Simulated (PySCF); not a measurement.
# C₃H₁₀SSi₂: a tour of settings, part 2 of 2

PySCF 2.14.0. Atoms count from 0. The steps go on from the part before.

**5. NMR shieldings: HF/aug-cc-pVDZ**

The job: settings as JSON, then the geometry in Å.

```
{"job": {"kind": "nmr", "xc": "HF", "basis": "aug-cc-pVDZ", "pop": false, "scf": {"aux": "sto-3g", "max_cycle": 96}}, "charge": 0, "multiplicity": 1}
Si     2.766960    -0.084725    -0.806917
S      1.845501     0.919092     1.102762
C     -0.114686     0.467168     1.077869
C     -1.036924     1.218054    -0.124303
C     -2.101826    -0.054758    -0.474034
Si    -0.906939    -1.429427     0.580262
H      2.952657    -1.659662    -0.553681
H      1.804957     0.155696    -2.069364
H      4.163226     0.675513    -0.964955
H     -0.471149     0.820932     2.168060
H     -1.574226     2.224802     0.242585
H     -0.360322     1.488331    -1.075681
H     -2.264576    -0.236836    -1.645065
H     -3.180404     0.122880     0.013450
H      0.021492    -2.366386    -0.338979
H     -1.552102    -2.250836     1.801083
```

Method: GIAO HF/aug-cc-pVDZ NMR shielding, non-relativistic, gas phase.

Log:

```text
final grid: 122944 points
cycle   1  E = -1089.7055050576  dE = -1.086e+00  |g| = 6.794e-01  |ddm| = 8.580e+00
cycle   2  E = -1089.8800088164  dE = -1.745e-01  |g| = 3.577e-01  |ddm| = 2.462e+00
cycle   3  E = -1089.9218891556  dE = -4.188e-02  |g| = 1.193e-01  |ddm| = 1.039e+00
cycle   4  E = -1089.9305736962  dE = -8.685e-03  |g| = 2.696e-02  |ddm| = 6.734e-01
cycle   5  E = -1089.9310089586  dE = -4.353e-04  |g| = 9.799e-03  |ddm| = 1.353e-01
cycle   6  E = -1089.9310829353  dE = -7.398e-05  |g| = 4.720e-03  |ddm| = 4.686e-02
cycle   7  E = -1089.9311054232  dE = -2.249e-05  |g| = 1.531e-03  |ddm| = 3.228e-02
cycle   8  E = -1089.9311082972  dE = -2.874e-06  |g| = 4.767e-04  |ddm| = 1.320e-02
cycle   9  E = -1089.9311085480  dE = -2.508e-07  |g| = 1.763e-04  |ddm| = 3.345e-03
cycle  10  E = -1089.9311085844  dE = -3.644e-08  |g| = 7.364e-05  |ddm| = 1.199e-03
cycle  11  E = -1089.9311085913  dE = -6.861e-09  |g| = 2.459e-05  |ddm| = 5.526e-04
cycle  12  E = -1089.9311085920  dE = -7.187e-10  |g| = 9.675e-06  |ddm| = 1.479e-04
converged SCF energy = -1089.9311085920

GIAO shielding tensors (ppm)
atom      isotropic    diamagn.    paramagn.     s11        s22        s33       span
  0 Si     507.520     879.936    -372.416    475.770    490.304    556.484     80.714
  1 S      513.999    1038.340    -524.341    339.639    474.042    728.317    388.678
  2 C      152.621     277.762    -125.141    126.075    160.372    171.417     45.341
  3 C      147.963     254.333    -106.370    128.677    146.745    168.468     39.791
  4 C      157.251     259.386    -102.134    132.615    161.570    177.568     44.953
  5 Si     491.825     884.323    -392.498    454.340    481.863    539.273     84.934
  6 H       28.457      29.618      -1.161     25.306     26.665     33.401      8.094
  7 H       28.762      30.580      -1.818     25.453     28.021     32.811      7.358
  8 H       28.658      27.643       1.015     25.333     26.323     34.317      8.984
  9 H       30.824      40.277      -9.452     26.947     30.784     34.742      7.795
 10 H       30.427      37.498      -7.071     27.331     29.065     34.886      7.555
 11 H       31.446      36.426      -4.981     28.339     32.119     33.878      5.539
 12 H       31.306      33.360      -2.053     28.302     29.190     36.427      8.125
 13 H       31.387      33.759      -2.372     28.770     29.527     35.864      7.094
 14 H       28.741      30.936      -2.195     25.514     28.055     32.654      7.140
 15 H       28.117      29.276      -1.159     25.443     25.515     33.394      7.951
```

Run time: 3.2 s. Hardware: 1 thread of Intel Xeon Platinum 8488C, shared host; peak memory 0.34 GiB.

The run ended normally, but its values are not to be used for the molecule: all coordinates were scaled by 1.1; the fitting basis sto-3g is not made for Coulomb and exchange fitting here. Its HOMO lies at -8.40 eV, against -5.52 eV in step 3 (BP86/def2-SVPD), a different level, so the two don't compare directly.

**6. Indirect couplings: BP86/pcseg-1**

The job: settings as JSON, then the geometry in Å.

```
{"job": {"kind": "j", "xc": "BP86", "basis": "pcseg-1"}, "charge": 0, "multiplicity": 1}
Si     2.515418    -0.077023    -0.733561
S      1.677728     0.835538     1.002511
C     -0.104260     0.424698     0.979881
C     -0.942658     1.107322    -0.113003
C     -1.910751    -0.049780    -0.430940
Si    -0.824490    -1.299479     0.527511
H      2.684234    -1.508784    -0.503346
H      1.640870     0.141542    -1.881240
H      3.784751     0.614103    -0.877232
H     -0.428317     0.746302     1.970964
H     -1.431115     2.022547     0.220532
H     -0.327565     1.353028    -0.977892
H     -2.058705    -0.215305    -1.495514
H     -2.891276     0.111709     0.012227
H      0.019538    -2.151260    -0.308163
H     -1.411002    -2.046215     1.637348
```

With the program's defaults for keys left out, this is: BP86/pcseg-1 indirect spin-spin coupling, non-relativistic, gas phase.

Log:

```text
coarse grid: 14336 points
cycle   1  E = -1097.4068839016  dE =  3.378e-01  |g| = 4.875e-01  |ddm| = 4.115e+00
cycle   2  E = -1097.2444729726  dE =  1.624e-01  |g| = 8.839e-01  |ddm| = 1.742e+00
cycle   3  E = -1097.4745967859  dE = -2.301e-01  |g| = 1.122e-01  |ddm| = 1.275e+00
cycle   4  E = -1097.4777994901  dE = -3.203e-03  |g| = 5.556e-02  |ddm| = 2.398e-01
cycle   5  E = -1097.4786470782  dE = -8.476e-04  |g| = 9.631e-03  |ddm| = 7.464e-02
cycle   6  E = -1097.4786729174  dE = -2.584e-05  |g| = 3.090e-03  |ddm| = 1.737e-02
cycle   7  E = -1097.4786759769  dE = -3.059e-06  |g| = 8.746e-04  |ddm| = 6.395e-03
final grid: 122944 points
cycle   8  E = -1097.5305132101  dE = -2.715e-05  |g| = 4.165e-03  |ddm| = 2.717e-02
cycle   9  E = -1097.5305012383  dE =  1.197e-05  |g| = 7.739e-03  |ddm| = 1.202e-02
cycle  10  E = -1097.5305175422  dE = -1.630e-05  |g| = 8.778e-04  |ddm| = 9.413e-03
cycle  11  E = -1097.5305177716  dE = -2.295e-07  |g| = 2.606e-04  |ddm| = 1.572e-03
cycle  12  E = -1097.5305177890  dE = -1.737e-08  |g| = 4.682e-05  |ddm| = 3.336e-04
cycle  13  E = -1097.5305177896  dE = -5.953e-10  |g| = 1.893e-05  |ddm| = 9.753e-05
converged SCF energy = -1097.5305177896

Indirect spin-spin couplings (Hz)
  i      j    bonds     total        FC       PSO       DSO        SD
  0 Si   1 S    1     22.101    19.475     4.352    -0.016    -1.711
  0 Si   2 C    2      1.376     1.187     0.208    -0.009    -0.010
  0 Si   3 C    3     -0.996    -1.036     0.033    -0.008     0.015
  0 Si   4 C    4     -0.224    -0.232    -0.013     0.011     0.010
  0 Si   5 Si   3      5.329     5.359    -0.024     0.009    -0.016
  0 Si   6 H    1   -202.012  -202.129     1.113    -0.257    -0.739
  0 Si   7 H    1   -192.322  -192.374     1.034    -0.278    -0.704
  0 Si   8 H    1   -202.505  -202.697     1.194    -0.240    -0.761
  0 Si   9 H    3     -8.247    -8.371    -0.121     0.298    -0.054
  0 Si  10 H    4      0.150     0.061    -0.105     0.168     0.027
  0 Si  11 H    4      0.258     0.270     0.098    -0.206     0.095
  0 Si  12 H    5      0.204     0.190    -0.018     0.017     0.015
  0 Si  13 H    5     -0.293    -0.380    -0.115     0.184     0.017
  0 Si  14 H    4     -0.200    -0.126     0.048    -0.195     0.073
  0 Si  15 H    4     -0.491    -0.629    -0.051     0.167     0.023
  1 S    2 C    1    -12.089   -13.692     1.548     0.054         -
  1 S    3 C    2      0.131     0.320    -0.196     0.007         -
  1 S    4 C    3      0.612     0.873    -0.248    -0.014         -
  1 S    5 Si   2      0.958     1.031     0.048     0.001    -0.122
  1 S    6 H    2      1.384     1.446    -0.009    -0.052         -
  1 S    7 H    2      0.597     0.664    -0.015    -0.052         -
  1 S    8 H    2      8.407     8.389     0.048    -0.030         -
  1 S    9 H    2      5.045     4.711     0.319     0.016         -
  1 S   10 H    3      0.347     0.421    -0.040    -0.034         -
  1 S   11 H    3      2.241     2.187    -0.001     0.055         -
  1 S   14 H    3      0.760     0.685     0.078    -0.002         -
  1 S   15 H    3      0.080     0.148    -0.008    -0.059         -
  2 C    3 C    1     36.286    35.875     0.130     0.281         -
  2 C    4 C    2      2.262     2.233    -0.047     0.076         -
  2 C    5 Si   1    -47.786   -45.771    -0.677    -0.128    -1.210
  2 C    6 H    3     -0.213    -0.174    -0.025    -0.014         -
  2 C    7 H    3      2.353     2.250    -0.039     0.142         -
  2 C    8 H    3      6.371     6.684     0.036    -0.349         -
  2 C    9 H    1    141.114   139.614     0.275     1.225         -
  2 C   10 H    2     -1.272    -1.496     0.228    -0.005         -
  2 C   11 H    2     -3.906    -4.287     0.277     0.103         -
  2 C   12 H    3     10.339    10.443     0.203    -0.307         -
  2 C   13 H    3      0.995     0.936     0.167    -0.109         -
  2 C   14 H    2     -0.580    -0.533     0.086    -0.133         -
  2 C   15 H    2      0.953     0.984     0.113    -0.144         -
  3 C    4 C    1     35.842    35.014     0.595     0.233         -
  3 C    5 Si   2      3.589     3.043     0.458    -0.025     0.113
  3 C    7 H    4      0.216     0.064    -0.124     0.276         -
  3 C    9 H    2     -2.619    -2.844     0.199     0.026         -
  3 C   10 H    1    140.567   139.163     0.450     0.954         -
  3 C   11 H    1    140.995   139.518     0.433     1.044         -
  3 C   12 H    2     -1.347    -1.565     0.323    -0.104         -
  3 C   13 H    2     -2.611    -2.850     0.318    -0.079         -
  3 C   14 H    3     -0.268    -0.074     0.022    -0.215         -
  3 C   15 H    3      3.563     3.871     0.076    -0.385         -
  4 C    5 Si   1    -47.739   -46.133    -0.192    -0.097    -1.316
  4 C    7 H    5      0.422     0.302    -0.024     0.143         -
  4 C    9 H    3      0.441     0.418     0.144    -0.121         -
  4 C   10 H    2     -1.400    -1.618     0.361    -0.143         -
  4 C   11 H    2     -2.397    -2.678     0.327    -0.047         -
  4 C   12 H    1    134.184   132.434     0.885     0.866         -
  4 C   13 H    1    131.612   129.778     0.957     0.877         -
  4 C   14 H    2      0.808     0.907     0.115    -0.214         -
  4 C   15 H    2      1.096     1.259     0.129    -0.293         -
  5 Si   6 H    4     -0.590    -0.466    -0.052    -0.115     0.044
  5 Si   7 H    4     -0.947    -0.930     0.010    -0.081     0.054
  5 Si   8 H    4     -0.636    -0.792    -0.072     0.213     0.015
  5 Si   9 H    2      4.627     4.779    -0.052     0.037    -0.137
  5 Si  10 H    3    -16.363   -16.826     0.106     0.287     0.070
  5 Si  11 H    3     -0.123    -0.593     0.232     0.120     0.118
  5 Si  12 H    2      5.009     5.262    -0.109     0.138    -0.282
  5 Si  13 H    2      3.718     3.857    -0.037     0.114    -0.216
  5 Si  14 H    1   -196.612  -196.664     0.994    -0.312    -0.630
  5 Si  15 H    1   -194.873  -195.084     1.137    -0.270    -0.657
  6 H    7 H    2      6.195     7.584     0.469    -1.858         -
  6 H    8 H    2      2.311     3.948     0.584    -2.221         -
  6 H    9 H    4     -0.933    -0.350     0.505    -1.088         -
  6 H   10 H    5     -0.678    -0.074     0.588    -1.191         -
  6 H   11 H    5     -0.551    -0.077     0.030    -0.504         -
  6 H   12 H    6     -0.154    -0.008     0.122    -0.267         -
  6 H   13 H    6     -0.433    -0.004     0.482    -0.911         -
  6 H   14 H    5      1.364     0.036    -0.700     2.029         -
  6 H   15 H    5     -0.443    -0.188     0.085    -0.341         -
  7 H    8 H    2     -1.853    -0.255     0.532    -2.130         -
  7 H    9 H    4     -1.146    -0.582     0.697    -1.261         -
  7 H   11 H    5      0.893    -0.551    -1.427     2.871         -
  7 H   12 H    6      0.710     0.148    -0.364     0.926         -
  7 H   14 H    5      0.921     0.162    -0.400     1.159         -
  7 H   15 H    5     -0.325     0.373     0.311    -1.009         -
  8 H   10 H    5     -0.588    -0.069     0.393    -0.911         -
  8 H   11 H    5     -0.472    -0.043    -0.106    -0.323         -
  8 H   12 H    6     -0.294     0.200     0.256    -0.749         -
  8 H   13 H    6     -0.556     0.027     0.487    -1.070         -
  8 H   14 H    5     -0.600     0.137     0.216    -0.953         -
  8 H   15 H    5     -0.807    -0.030     0.336    -1.113         -
  9 H   10 H    3      8.060     7.465    -0.078     0.673         -
  9 H   11 H    3      6.643     7.162     1.574    -2.093         -
  9 H   12 H    4     -1.913    -1.277     1.277    -1.912         -
  9 H   13 H    4      0.444     0.312     0.204    -0.072         -
  9 H   14 H    3      2.783     3.976     0.816    -2.009         -
  9 H   15 H    3      2.774     2.575    -0.068     0.267         -
 10 H   11 H    2    -11.507   -11.494     1.776    -1.789         -
 10 H   12 H    3      1.495     1.909     1.190    -1.603         -
 10 H   13 H    3      8.293     7.947     0.028     0.318         -
 10 H   14 H    4     -0.472     0.410     0.923    -1.806         -
 10 H   15 H    4      2.129     2.765     0.628    -1.264         -
 11 H   12 H    3      8.712     8.223    -0.068     0.557         -
 11 H   13 H    3      6.425     7.011     1.601    -2.187         -
 11 H   15 H    4     -1.340    -0.218     0.820    -1.942         -
 12 H   13 H    2    -13.218   -13.151     2.034    -2.100         -
 12 H   14 H    3      3.270     3.269     0.052    -0.051         -
 12 H   15 H    3      1.089     2.145     0.753    -1.809         -
 13 H   14 H    3      3.237     4.423     0.855    -2.041         -
 13 H   15 H    3      2.614     2.720     0.058    -0.163         -
 14 H   15 H    2      6.877     8.449     0.470    -2.041         -
```

Run time: 31 s. Hardware: 1 thread of Intel Xeon Platinum 8488C, shared host; peak memory 0.5 GiB.

The basis is not made for couplings: without tight functions at the nuclei these values are rough.

Key values: J(Si0,H6) -198.9 Hz, J(Si5,H14) -196.6 Hz, J(Si5,H15) -194.9 Hz (means over like pairs).

**7. Run by run: spin-spin couplings**

Couplings (Hz), each a mean over the pairs like the one named, with basis size and wall time:

```
         run  Si0–H6  Si5–H14  Si5–H15  C2–H9  C3–H11  C3–H10  C4–H12  functions  time
 KT2/cc-pVDZ  -188.1   -184.4   -185.0  142.0   141.4   139.1   134.2        146  37 s
BP86/pcseg-1  -198.9   -196.6   -194.9  141.1   141.0   140.6   134.2        146  31 s
```

**8. Side by side: NMR shifts**

Shifts (ppm) of some atoms, chosen among heavy atoms and hydrogens apart, means over like atoms, with basis size and wall time:

```
                               run    C3    C2   C4   H14    H6    Si5    Si0  functions  time
                    BP86/def2-SVPD  32.8  29.9  4.5  5.39  5.06  -67.0  -79.5        215  67 s
PBE0/pcSseg-1 in dimethylsulfoxide  35.0  28.4  7.6  4.98  4.66  -30.7  -65.2        173  26 s
```

**9. Results**

The summary covers parts 1 to 2.

| quantity | value |
| --- | --- |
| largest coupling of the table (KT2/cc-pVDZ) | 1J(Si,H) Si0–H6, -188.1 Hz (mean over like pairs) |
| 13C shifts against TMS (BP86/def2-SVPD) | 32.8, 29.9, 4.5 ppm |
| 1H shifts against TMS (BP86/def2-SVPD, means over atoms taken as alike) | 5.39, 5.14, 5.06, 3.37, 2.86, 2.65, 1.46, 1.38 ppm |
| 29Si shifts against TMS (BP86/def2-SVPD) | -67.0, -79.5 ppm |
| shieldings of S (BP86/def2-SVPD) | S1 649.8 ppm |
| range of J(Si0,H6), mean over like pairs | -198.9 to -188.1 Hz |
| range of the shift of Si5 | -67.0 to -30.7 ppm |
| property runs in this session | 5, of which 0 failed and 1 gave unsound results |

Single values in the summary come from the first sound run of each kind (KT2/cc-pVDZ; BP86/def2-SVPD), which need not be the best level. In the run at KT2/cc-pVDZ, the largest coupling of the table is Si0–H6 (mean over like pairs), -188.1 Hz, of which the Fermi-contact term gives -188.2 Hz. Couplings across rotatable bonds belong to this one conformer; where others are populated, the observed values are averages. At BP86/def2-SVPD: The largest span, 411 ppm, is at S1, where the paramagnetic term is -403 ppm. The coupling Si0–H6, as a mean over pairs of its kind, runs from -198.9 Hz (BP86/pcseg-1) to -188.1 Hz (KT2/cc-pVDZ). Among the atoms with a shift in every run: Across the 2 runs the shift of Si5 moves most, between -67.0 (BP86/def2-SVPD) and -30.7 ppm (PBE0/pcSseg-1 in dimethylsulfoxide). Each shift counts from a reference computed in the same medium, and that reference moves with the solvent too, so shifts and shieldings show the solvent's effect differently. Couplings from bases without tight functions are rough.
